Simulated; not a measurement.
# TiAgTe6 (element-swapped structure): how the settings move a single-point run, part 2 of 2

Question: which choices in the input matter for TiAgTe6 (element-swapped structure)?

Reference level DFT PBE, plane waves, PAW, scalar-relativistic, no spin polarisation. Earlier steps stand in the parts before.

## 6. Side by side

What follows sums up all 2 parts.

| run | ending | energy change | pressure (GPa) | gap (eV) | force (eV/Å) | cycles | time |
| --- | --- | --- | --- | --- | --- | --- | --- |
| reference | converged | 0 | 4.6 | 0.00 | 2.71 | 7 | 21 s |
| 1: mixing.algorithm broyden, mixing.beta 0.3, mixing.ndim 4, xc rpbe, hubbard.sites [{species: Ag, l: d, u_eff: 5.0}], hubbard.double_counting fll | converged | not comparable | 6.6 | 0.00 | 2.69 | 16 | 42 s |
| 2: dr2_threshold 1.0e-11, hubbard.sites [{species: Ti, l: d, u_eff: 3.0}], hubbard.double_counting amf | converged | -19.9 meV/atom (U changed: no physical gain or loss) | 4.7 | 0.00 | 2.73 | 19 | 50 s |
| 3: occupations.method gaussian, occupations.width 0.3, accuracy low, spin_polarized left out | converged | -0.5 meV/atom (σ→0) | 4.7 | 0.00 | 2.73 | 7 | 19 s |

Residual by cycle in the longest SCF loop of each run; runs are numbered as in the table. The quantity is the density residual dr2, in eV.

| cycle | reference | run 1 | run 2 | run 3 |
| --- | --- | --- | --- | --- |
| 1 | 0.0299 | 174 | 180 | 0.0262 |
| 3 | 7.2e-4 | 7.28 | 18.4 | 5.6e-4 |
| 4 | 1.1e-4 | 0.324 | 3.02 | 1.2e-4 |
| 6 | 2.0e-6 | 0.0226 | 6.99 | 1.8e-6 |
| 8 | - | 0.00231 | 9.5e-4 | - |
| 9 | - | 1.5e-4 | 8.7e-5 | - |
| 11 | - | 9.4e-6 | 2.8e-6 | - |
| 12 | - | 5.4e-6 | 1.1e-7 | - |
| 14 | - | 8.5e-7 | 3.6e-9 | - |
| 16 | - | 4.0e-8 | 1.9e-10 | - |
| 17 | - | - | 2.8e-11 | - |
| 19 | - | - | 7.3e-13 | - |

«occupations.method gaussian, occupations.width 0.3, accuracy low, spin_polarized left out» moves the energy by -0.5 meV/atom. A changed U is a change of model: its shifts are not errors of convergence. Of the variants the dearest is «dr2_threshold 1.0e-11, hubbard.sites [{species: Ti, l: d, u_eff: 3.0}], hubbard.double_counting amf» (50 s), the cheapest «occupations.method gaussian, occupations.width 0.3, accuracy low, spin_polarized left out» (19 s), on a shared host. The reference has no spin polarisation; with Ti present, a magnetic state may lie lower.

The reference has limits of its own: its mesh is coarse for a cell with so small a gap or none; the cell is far from equilibrium (5 GPa, forces up to 2.7 eV/Å), so its values aren't those of the relaxed material; the structure is made up and not relaxed.

Cost: 4 timed runs behind this (inputs of 8 atoms) took 19 to 50 s of wall time each, on one thread of Intel Xeon Platinum 8259CL (Skylake/Cascade Lake). Launch command: `dft run input.yaml --threads 1 --pin off --max-ram 2560MiB --backend cpu --events-out ev --progress --plain --runs-dir out`. The machines were shared, and the program was a development build.
